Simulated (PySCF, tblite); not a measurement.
# C5H13GaO: geometry, infrared bands and NMR shifts

Aim: predict the infrared bands and NMR shifts of C5H13GaO (`CCC(C)(C)[O][GaH2]`).

The runs use tblite 0.8.0 and PySCF 2.14.0, with density-fitted response routines of our own; the level of theory stands in each step. All values are computed, except where a source is named. Atoms are numbered from 0 throughout.

## 1. Starting geometry

20 atoms, charge 0, multiplicity 1; geometry from: force field or distance geometry start.

Bonds of the start (Å): C0–C1 1.48, C1–C2 1.52, C2–C3 1.53, C2–C4 1.51, C2–O5 1.36, O5–Ga6 1.68, C0–H7 1.11, C0–H8 1.12, C0–H9 1.14, C1–H10 1.13, C1–H11 1.12, C3–H12 1.12, C3–H13 1.12, C3–H14 1.10, C4–H15 1.11, C4–H16 1.12, C4–H17 1.10, Ga6–H18 1.67, Ga6–H19 1.41.

## 2. Geometry optimisation with GFN2-xTB

The job: settings as JSON, then the geometry in Å.

```
{"job": {"kind": "relax", "xc": "GFN2-xTB", "basis": "xTB"}, "charge": 0, "multiplicity": 1}
C     -1.036400     1.717300    -0.357100
C     -1.042800     0.259000    -0.626000
C      0.025100    -0.533400     0.117100
C     -0.209300    -1.975000    -0.344200
C     -0.178800    -0.576600     1.614600
O      1.279600    -0.217800    -0.303200
Ga     2.431800     0.997100    -0.461600
H     -0.077600     2.235900    -0.567800
H     -1.454600     1.998700     0.644100
H     -1.767000     2.183200    -1.090200
H     -2.039100    -0.205700    -0.385700
H     -0.875200     0.038600    -1.707000
H      0.532800    -2.590800     0.217600
H      0.014700    -1.936600    -1.436600
H     -1.254600    -2.251600    -0.123600
H      0.699600    -1.116100     2.028900
H     -1.065000    -1.224300     1.834700
H     -0.253900     0.405300     2.095400
H      3.958200     0.404100    -0.783900
H      2.307400     2.399400    -0.368600
```

The run is started by

```
$ OMP_NUM_THREADS=1 python probes_run.py task.json out
```

One launch serves the whole session: the jobs run in the order shown.

The program printed:

```text
step      E/eV     max force
  0    -615.11041    2.830
  1    -615.49506    1.667
  2    -615.64209    0.692
  3    -615.70410    0.577
  4    -615.74751    0.724
  5    -615.79921    0.769
  6    -615.82843    0.445
  7    -615.84262    0.284
  8    -615.85087    0.200
  9    -615.85843    0.250
 10    -615.86607    0.232
 11    -615.87174    0.156
 12    -615.87573    0.163
 13    -615.87984    0.207
 14    -615.88545    0.268
 15    -615.89180    0.234
 16    -615.89671    0.136
 17    -615.89943    0.106
 18    -615.90145    0.120
 19    -615.90388    0.154
 20    -615.90632    0.168
 21    -615.90813    0.107
 22    -615.90924    0.079
 23    -615.91003    0.083
 24    -615.91080    0.073
 25    -615.91157    0.066
 26    -615.91229    0.066
 27    -615.91306    0.089
 28    -615.91391    0.106
 29    -615.91469    0.084
 30    -615.91526    0.045
 31    -615.91570    0.042
 32    -615.91617    0.076
 33    -615.91678    0.101
 34    -615.91753    0.093
 35    -615.91826    0.054
 36    -615.91890    0.060
 37    -615.91944    0.076
 38    -615.91992    0.088
 39    -615.92040    0.074
 40    -615.92090    0.051
 41    -615.92141    0.053
 42    -615.92185    0.066
 43    -615.92218    0.055
 44    -615.92242    0.036
 45    -615.92268    0.037
 46    -615.92303    0.046
 47    -615.92345    0.060
 48    -615.92385    0.051
 49    -615.92422    0.045
 50    -615.92458    0.050
 51    -615.92491    0.044
 52    -615.92517    0.038
 53    -615.92536    0.033
 54    -615.92551    0.028
 55    -615.92564    0.029
 56    -615.92573    0.025
 57    -615.92579    0.028
 58    -615.92584    0.025
 59    -615.92591    0.023
 60    -615.92598    0.022
 61    -615.92610    0.024
 62    -615.92622    0.024
 63    -615.92635    0.025
 64    -615.92650    0.026
 65    -615.92668    0.033
 66    -615.92685    0.031
 67    -615.92700    0.030
 68    -615.92715    0.029
 69    -615.92732    0.029
 70    -615.92757    0.040
 71    -615.92788    0.040
 72    -615.92813    0.027
 73    -615.92828    0.026
 74    -615.92838    0.025
 75    -615.92847    0.023
 76    -615.92855    0.024
 77    -615.92863    0.019
 78    -615.92868    0.018
 79    -615.92873    0.014
 80    -615.92876    0.013
 81    -615.92879    0.012
 82    -615.92881    0.014
 83    -615.92885    0.015
 84    -615.92889    0.015
 85    -615.92892    0.014
 86    -615.92894    0.012
 87    -615.92896    0.011
 88    -615.92899    0.014
 89    -615.92902    0.013
 90    -615.92905    0.012
 91    -615.92907    0.013
 92    -615.92910    0.015
 93    -615.92914    0.019
 94    -615.92919    0.021
 95    -615.92924    0.014
 96    -615.92926    0.011
 97    -615.92927    0.010
```

Hardware: 1 thread of Arm Neoverse N1, shared host.

Step by step: (not every step is listed)

```
step  energy from step 0 (eV)  largest force (eV/Å)
   0                   0.0000                2.8299
   1                  -0.3846                1.6671
   2                  -0.5317                0.6923
   3                  -0.5937                0.5767
   4                  -0.6371                0.7236
   5                  -0.6888                0.7694
   6                  -0.7180                0.4446
   7                  -0.7322                0.2837
   8                  -0.7405                0.1999
  16                  -0.7863                0.1358
  24                  -0.8004                0.0734
  32                  -0.8058                0.0758
  40                  -0.8105                0.0514
  48                  -0.8134                0.0514
  56                  -0.8153                0.0253
  64                  -0.8161                0.0264
  72                  -0.8177                0.0270
  80                  -0.8184                0.0127
  88                  -0.8186                0.0143
  92                  -0.8187                0.0149
  93                  -0.8187                0.0189
  94                  -0.8188                0.0215
  95                  -0.8188                0.0139
  96                  -0.8188                0.0108
  97                  -0.8189                0.0101
```

Close pairs (by a distance rule), those that changed most:

```
   bond  before (Å)  after (Å)  change (Å)
Ga6–H19       1.411      1.558      +0.147
Ga6–H18       1.669      1.537      -0.132
  C2–O5       1.360      1.413      +0.053
  C0–H9       1.135      1.088      -0.047
  C0–C1       1.483      1.523      +0.040
  C0–H8       1.121      1.087      -0.034
 C1–H10       1.125      1.091      -0.034
 C4–H16       1.120      1.087      -0.033
```

The end geometry stands in the next job.

## 3. Harmonic vibrations with GFN2-xTB

The job: settings as JSON, then the geometry in Å.

```
{"job": {"kind": "ir", "xc": "GFN2-xTB", "basis": "xTB"}, "charge": 0, "multiplicity": 1}
C     -1.124503     1.711242    -0.262011
C     -1.067935     0.246175    -0.675083
C     -0.017968    -0.585912     0.086981
C     -0.113542    -2.046159    -0.370955
C     -0.230262    -0.505842     1.600519
O      1.282252    -0.123612    -0.218162
Ga     2.527743     0.987193    -0.523143
H     -0.122909     2.152292    -0.291186
H     -1.526854     1.821103     0.741738
H     -1.761065     2.265851    -0.947806
H     -2.046939    -0.214121    -0.530968
H     -0.813845     0.183926    -1.737417
H      0.675202    -2.627271     0.100423
H      0.014359    -2.103812    -1.449556
H     -1.078304    -2.468548    -0.103046
H      0.452972    -1.189554     2.099821
H     -1.251851    -0.771962     1.858837
H     -0.017097     0.502971     1.949204
H      3.842613     0.239321    -0.795462
H      2.372782     2.537398    -0.535762
```

The program printed:

```text
mode    cm-1     km/mol
  1      37.4      1.40
  2      85.6      5.69
  3     104.3      0.34
  4     116.2      0.82
  5     190.5      0.10
  6     216.5      0.08
  7     241.9      1.30
  8     275.1      5.19
  9     282.4      0.99
 10     338.3      2.11
 11     369.2      0.75
 12     409.8     89.99
 13     415.7    146.32
 14     468.8      3.54
 15     512.7     14.22
 16     526.4      4.03
 17     712.1    243.82
 18     788.1      2.78
 19     819.8      1.64
 20     940.9      3.38
 21     949.9      0.79
 22     999.6      4.72
 23    1009.6     95.59
 24    1032.7     22.66
 25    1064.0     21.48
 26    1093.8      1.89
 27    1186.7     55.48
 28    1200.2     58.73
 29    1232.9     35.94
 30    1275.8     23.15
 31    1339.6      1.67
 32    1387.1      7.72
 33    1400.7      2.26
 34    1404.2      7.82
 35    1465.7      0.34
 36    1474.4      0.82
 37    1480.1      0.20
 38    1481.3      4.96
 39    1487.6      2.56
 40    1496.5      3.02
 41    1509.0      0.12
 42    1644.1    562.41
 43    1759.7    316.03
 44    2940.8     39.28
 45    2952.5     44.05
 46    2982.4     44.44
 47    3018.3     27.94
 48    3029.9      2.25
 49    3031.6     11.72
 50    3033.8     65.55
 51    3035.2      2.13
 52    3039.6     35.19
 53    3041.2     53.18
 54    3042.5     62.89
```

The strongest bands and the atoms that carry them (share of the mass-weighted mode):

```
cm⁻¹  km/mol                        atoms
 410    90.0           H18 47 %, H19 44 %
 416   146.3           H18 47 %, H19 47 %
 712   243.8           H19 51 %, H18 46 %
1010    95.6                      O5 47 %
1644   562.4                     H19 98 %
1760   316.0                     H18 98 %
3034    65.5  H13 51 %, H15 25 %, H9 13 %
3042    62.9                      H8 75 %
```

## 4. Shielding tensors: PBE0/pcSseg-1

The job, as its differences from that of step 3:

```diff
@@ -1,2 +1,2 @@
-{"job": {"kind": "ir", "xc": "GFN2-xTB", "basis": "xTB"}, "charge": 0, "multiplicity": 1}
+{"job": {"kind": "nmr", "xc": "PBE0", "basis": "pcSseg-1"}, "charge": 0, "multiplicity": 1}
 C     -1.124503     1.711242    -0.262011
```

With the program's defaults for keys left out, this is: GIAO PBE0/pcSseg-1 NMR shielding, non-relativistic, gas phase.

The program printed:

```text
coarse grid: 70632 points
cycle   1  E = -2197.4251661039  dE =  7.539e-02  |g| = 1.249e+00  |ddm| = 3.859e+00
cycle   2  E = -2196.8188250660  dE =  6.063e-01  |g| = 2.135e+00  |ddm| = 2.161e+00
cycle   3  E = -2197.5839305531  dE = -7.651e-01  |g| = 4.613e-01  |ddm| = 1.820e+00
cycle   4  E = -2197.6230421077  dE = -3.911e-02  |g| = 8.593e-02  |ddm| = 3.721e-01
cycle   5  E = -2197.6239291192  dE = -8.870e-04  |g| = 2.101e-02  |ddm| = 8.120e-02
cycle   6  E = -2197.6239859607  dE = -5.684e-05  |g| = 8.596e-03  |ddm| = 2.071e-02
cycle   7  E = -2197.6240010854  dE = -1.512e-05  |g| = 1.074e-03  |ddm| = 6.487e-03
cycle   8  E = -2197.6240013373  dE = -2.519e-07  |g| = 4.317e-04  |ddm| = 1.625e-03
final grid: 150376 points
cycle   9  E = -2197.6239769132  dE = -4.615e-08  |g| = 5.664e-04  |ddm| = 2.194e-03
cycle  10  E = -2197.6239768572  dE =  5.601e-08  |g| = 7.394e-04  |ddm| = 1.227e-03
cycle  11  E = -2197.6239769950  dE = -1.378e-07  |g| = 1.020e-04  |ddm| = 7.201e-04
cycle  12  E = -2197.6239769969  dE = -1.864e-09  |g| = 1.492e-05  |ddm| = 7.513e-05
cycle  13  E = -2197.6239769969  dE = -3.865e-11  |g| = 5.305e-06  |ddm| = 1.572e-05
converged SCF energy = -2197.6239769969

GIAO shielding tensors (ppm)
atom      isotropic    diamagn.    paramagn.     s11        s22        s33       span
  0 C      175.513     248.236     -72.723    168.736    174.113    183.690     14.954
  1 C      143.894     249.526    -105.633    128.635    133.638    169.407     40.772
  2 C      107.556     239.737    -132.181     86.764     88.434    147.471     60.707
  3 C      151.136     247.599     -96.463    131.956    135.477    185.974     54.017
  4 C      155.087     249.213     -94.126    131.535    149.287    184.439     52.904
  5 O      158.294     405.035    -246.742     45.067     92.322    337.493    292.426
  6 Ga    1365.929    2641.314   -1275.385   1247.579   1263.789   1586.418    338.838
  7 H       30.092      31.926      -1.834     24.351     30.677     35.249     10.898
  8 H       30.593      31.005      -0.412     25.932     29.371     36.476     10.544
  9 H       30.625      29.121       1.504     25.986     27.550     38.338     12.353
 10 H       30.149      32.712      -2.563     25.418     29.797     35.231      9.813
 11 H       30.158      32.956      -2.797     26.214     30.051     34.210      7.997
 12 H       30.047      30.515      -0.469     26.822     27.909     35.408      8.586
 13 H       30.265      30.766      -0.501     27.033     28.307     35.455      8.422
 14 H       30.594      30.815      -0.221     26.966     28.176     36.641      9.675
 15 H       30.231      31.185      -0.954     27.294     28.243     35.157      7.863
 16 H       30.742      31.608      -0.865     27.093     27.728     37.406     10.313
 17 H       30.269      32.253      -1.983     26.796     29.719     34.294      7.498
 18 H       26.417      28.803      -2.386     19.735     20.950     38.566     18.831
 19 H       25.616      28.354      -2.738     19.234     21.101     36.512     17.278
```

It took 73 s on 1 thread of Arm Neoverse N1, shared host; peak memory 0.95 GiB.

Shifts follow as δ = σ(reference) − σ, with reference shieldings (ppm) from runs at the same level and on the same kind of geometry: 1H TMS 31.72, 13C TMS 186.9, 17O H2O 336.1. The references are single molecules in the gas phase, so shifts against H2O, NH3, PH3, H3PO4 or CFCl3 are not on the usual liquid scales and can be off by tens of ppm. Atoms listed in one row are averaged.

```
                       atoms                               environment  σ (ppm)  δ (ppm)
                          C2  fully substituted sp3 carbon bonded to O    107.6     79.4
                          C1                                   sp3 CH2    143.9     43.0
                      C3, C4                             methyl carbon    153.1     33.8
                          C0                             methyl carbon    175.5     11.4
                    H18, H19              hydrogen on a Ga bonded to O    26.02     5.70
                    H10, H11                    hydrogen on an sp3 CH2    30.15     1.56
H12, H13, H14, H15, H16, H17               hydrogen on a methyl carbon    30.36     1.36
                  H7, H8, H9               hydrogen on a methyl carbon    30.44     1.28
                          O5                    oxygen bonded to C, Ga    158.3    177.8
                         Ga6                       Ga bonded to O, 2 H     1366        –
```

The run also stored atomic charges by several schemes (e):

```
 atoms  Mulliken    IAO  Hirshfeld  ESP fit
    C0     -0.28  -0.41      -0.12    -0.30
    C1     -0.20  -0.26      -0.08     0.12
    C2     -0.12   0.26       0.10     0.66
C3, C4     -0.17  -0.42      -0.13    -0.62
    O5     -0.75  -0.60      -0.27    -0.57
   Ga6      0.66   0.67       0.47     0.80
```

Mayer bond orders: C0–C1 1.06, C1–C2 0.99, C2–C3 1.03, C2–C4 1.01, C2–O5 0.79, O5–Ga6 0.89.

## 5. Outcome

```
                                                               quantity                       value
                              strongest single infrared mode (GFN2-xTB)       1644 cm⁻¹, 562 km/mol
                                           zero-point energy (GFN2-xTB)              102.0 kcal/mol
13C shifts against TMS (PBE0/pcSseg-1, means over atoms taken as alike)  79.4, 43.0, 33.8, 11.4 ppm
 1H shifts against TMS (PBE0/pcSseg-1, means over atoms taken as alike)  5.70, 1.56, 1.36, 1.28 ppm
                                 17O shifts against H2O (PBE0/pcSseg-1)                   177.8 ppm
                                       shieldings of Ga (PBE0/pcSseg-1)              Ga6 1365.9 ppm
```

**Reading.** Over 97 steps the energy fell by 0.819 eV; of the close pairs, Ga6–H19 changed most, 1.411 to 1.558 Å. All 54 modes are real, so the xTB geometry is a minimum. The strongest single mode, at 1644 cm⁻¹, moves mainly H19. Unscaled tight-binding wavenumbers are off by several per cent, some by more. Its intensities can rank the bands wrongly. At PBE0/pcSseg-1: The largest span, 339 ppm, is at Ga6, where the paramagnetic term is -1275 ppm. Spin-orbit coupling is left out, which matters for shieldings and couplings at and beside the heavy atoms.
